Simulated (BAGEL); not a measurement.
# Si4 (SMILES [Si]1[Si][Si][Si]1): HF/6-31G(d) (density fitting with qzvpp-jkfit, spherical functions)

What is the vertical ionisation energy of Si4 at HF/6-31G* (density fitting with qzvpp-jkfit, spherical functions)? 

The calculation is run with BAGEL 1.2.2.

9 further runs of the same task are left out: 8 that didn't finish, 1 set aside as unsound or not needed.

### 1 The structure to begin with

Si4 has 4 atoms, charge 0, and is taken as a singlet. As SMILES, `[Si]1[Si][Si][Si]1`. The coordinates come from a GFN2-xTB relaxation.

Bond lengths: Si1–Si2 2.291 Å, Si2–Si3 2.291 Å, Si1–Si4 2.292 Å, Si3–Si4 2.291 Å. Angles: Si1–Si2–Si3 112.3°, Si2–Si1–Si4 67.7°, Si2–Si3–Si4 67.7°, Si1–Si4–Si3 112.3°. A long bond or contact: Si2–Si4 2.552 Å.

### 2 The energy at HF/6-31G(d) (density fitting with qzvpp-jkfit, spherical functions)

The input, hf.json:

```json
{ "bagel" : [

{
  "title" : "molecule",
  "basis" : "6-31gs.json",
  "df_basis" : "qzvpp-jkfit",
  "angstrom" : "true",
  "geometry" : [
    { "atom" : "Si", "xyz" : [    1.034120,   -0.476140,    1.525080 ] },
    { "atom" : "Si", "xyz" : [   -0.921360,    0.442170,    0.763360 ] },
    { "atom" : "Si", "xyz" : [   -1.025220,    0.495440,   -1.524760 ] },
    { "atom" : "Si", "xyz" : [    0.912460,   -0.461460,   -0.763680 ] }
  ]
},
{
  "title" : "hf"
},
{
  "title" : "print",
  "file" : "orbitals.molden",
  "orbitals" : "true"
}

]}
```

The basis set 6-31G* is read from a file made from the Basis Set Exchange's data (not shown).

Command:

```bash
BAGEL_NUM_THREADS=1 BAGEL hf.json > hf.out
```

Standard output:

```text
* using 1 threads per process

  ===============================================================
  ===============================================================

  *** Geometry ***

  { "atom" : "Si", "xyz" : [      1.954204,     -0.899774,      2.881984 ] },
  { "atom" : "Si", "xyz" : [     -1.741118,      0.835580,      1.442541 ] },
  { "atom" : "Si", "xyz" : [     -1.937385,      0.936246,     -2.881379 ] },
  { "atom" : "Si", "xyz" : [      1.724300,     -0.872033,     -1.443146 ] },

  Number of auxiliary basis functions:      512

  Since a DF basis is specified, we compute 2- and 3-index integrals:
    o Being stored without compression. Storage requirement is 0.021 GB

  Number of basis functions:       72
  Number of electrons      :       56

    * METHOD: MOLECULE                             0.22

  *** RHF ***

  === Nuclear Repulsion ===
   248.9657654867

      * DIIS with orbital gradients will be used.

  === RHF iteration (6-31gs.json) ===
      0      -1155.51346338          0.00435030           0.06
      1      -1155.53678853          0.00137012           0.06
      2      -1155.54011733          0.00066991           0.06
      3      -1155.54057001          0.00006612           0.06
      4      -1155.54057678          0.00002100           0.06
      5      -1155.54057772          0.00001093           0.06
      6      -1155.54057806          0.00000734           0.06
      7      -1155.54057824          0.00000493           0.06
      8      -1155.54057834          0.00000227           0.06
      9      -1155.54057836          0.00000065           0.06
     10      -1155.54057836          0.00000032           0.06
     11      -1155.54057836          0.00000012           0.06
     12      -1155.54057836          0.00000005           0.06
     13      -1155.54057836          0.00000003           0.06
     14      -1155.54057836          0.00000001           0.06
     15      -1155.54057836          0.00000001           0.06
    * SCF iteration converged.

    * Permanent dipole moment:
           (    0.005920,     0.012512,    -0.000717) a.u.

    * METHOD: HF                                   1.00

    * METHOD: PRINT                                0.01

  ===============================================================
```

Run time: 1.4 s. Hardware: 1 thread of Arm Neoverse V2, shared host; peak memory 0.11 GiB.

### 3 The doublet cation

The input, input.json:

```json
{ "bagel": [

{
  "title": "molecule",
  "basis": "6-31gs.json",
  "df_basis": "qzvpp-jkfit",
  "angstrom": true,
  "geometry": [
    { "atom": "Si", "xyz": [       1.034120,      -0.476140,       1.525080 ] },
    { "atom": "Si", "xyz": [      -0.921360,       0.442170,       0.763360 ] },
    { "atom": "Si", "xyz": [      -1.025220,       0.495440,      -1.524760 ] },
    { "atom": "Si", "xyz": [       0.912460,      -0.461460,      -0.763680 ] }
  ]
},

{
  "title": "rohf",
  "charge": 1,
  "nopen": 1
},

{
  "title": "print",
  "file": "orbitals.molden",
  "orbitals": true
}

]}
```

The basis set 6-31G* is read from a file made from the Basis Set Exchange's data (not shown).

Command:

```bash
BAGEL_NUM_THREADS=1 BAGEL input.json > input.out
```

Standard output:

```text
* using 1 threads per process

  ===============================================================
  ===============================================================

  *** Geometry ***

  { "atom" : "Si", "xyz" : [      1.954204,     -0.899774,      2.881984 ] },
  { "atom" : "Si", "xyz" : [     -1.741118,      0.835580,      1.442541 ] },
  { "atom" : "Si", "xyz" : [     -1.937385,      0.936246,     -2.881379 ] },
  { "atom" : "Si", "xyz" : [      1.724300,     -0.872033,     -1.443146 ] },

  Number of auxiliary basis functions:      512

  Since a DF basis is specified, we compute 2- and 3-index integrals:
    o Being stored without compression. Storage requirement is 0.021 GB

  Number of basis functions:       72
  Number of electrons      :       56

    * METHOD: MOLECULE                             0.22

  *** Open-shell HF ***

  === Nuclear Repulsion ===
   248.9657654867

      * DIIS with orbital gradients will be used.

  === ROHF iteration (6-31gs.json) ===
      0      -1155.21860695          0.01275687           0.11
      1      -1155.25560278          0.00451409           0.11
      2      -1155.25928157          0.00202204           0.11
      3      -1155.25996804          0.00041802           0.11
      4      -1155.26004140          0.00008801           0.11
      5      -1155.26006383          0.00002458           0.11
      6      -1155.26006527          0.00001676           0.11
      7      -1155.26006597          0.00001175           0.11
      8      -1155.26006612          0.00000547           0.11
      9      -1155.26006626          0.00000282           0.11
     10      -1155.26006628          0.00000167           0.11
     11      -1155.26006627          0.00000146           0.11
     12      -1155.26006627          0.00000146           0.11
     13      -1155.26006627          0.00000139           0.11
     14      -1155.26006627          0.00000146           0.11
     15      -1155.26006627          0.00000147           0.11
     16      -1155.26006627          0.00000148           0.11
     17      -1155.26006627          0.00000151           0.11
     18      -1155.26006627          0.00000149           0.11
     19      -1155.26006627          0.00000137           0.11
     20      -1155.26006627          0.00000144           0.11
     21      -1155.26006626          0.00000115           0.11
     22      -1155.26006626          0.00000100           0.11
     23      -1155.26006626          0.00000087           0.11
     24      -1155.26006625          0.00000055           0.11
     25      -1155.26006625          0.00000040           0.11
     26      -1155.26006625          0.00000018           0.11
     27      -1155.26006625          0.00000013           0.11
     28      -1155.26006625          0.00000012           0.11
     29      -1155.26006625          0.00000007           0.11
     30      -1155.26006625          0.00000007           0.11
     31      -1155.26006625          0.00000006           0.11
     32      -1155.26006625          0.00000007           0.11
     33      -1155.26006625          0.00000007           0.11
     34      -1155.26006625          0.00000006           0.11
     35      -1155.26006625          0.00000006           0.11
     36      -1155.26006625          0.00000006           0.11
     37      -1155.26006625          0.00000005           0.11
     38      -1155.26006625          0.00000004           0.11
     39      -1155.26006625          0.00000003           0.11
     40      -1155.26006625          0.00000002           0.11
     41      -1155.26006625          0.00000002           0.11
     42      -1155.26006625          0.00000001           0.11
     43      -1155.26006625          0.00000001           0.11
    * SCF iteration converged.

    * S^2 (ROHF) is 0.7500

    * Permanent dipole moment:
           (   -0.003496,    -0.007151,    -0.001308) a.u.

    * METHOD: ROHF                                 5.05

    * METHOD: PRINT                                0.01

  ===============================================================
```

It took 5.7 s on 1 thread of Arm Neoverse V2, shared host; peak memory 0.11 GiB.

### 4 Results

At HF/6-31G* (density fitting with qzvpp-jkfit, spherical functions):

| quantity | value |
| --- | --- |
| singlet Si4: total energy | -1155.54058 Eh |
| singlet Si4: dipole moment | 0.04 D |
| singlet Si4: HOMO energy | -8.15 eV |
| singlet Si4: LUMO energy | -0.83 eV |
| singlet Si4: HOMO–LUMO gap | 7.31 eV |
| doublet cation: total energy | -1155.26007 Eh |
| doublet cation: ⟨S²⟩ | 0.750 |
| vertical ionisation energy (to the doublet cation) | 7.633 eV |

Removing an electron at fixed nuclei costs 7.63 eV (176 kcal/mol). The negative HOMO energy of the first species, 8.15 eV, lies 0.51 eV above that difference.
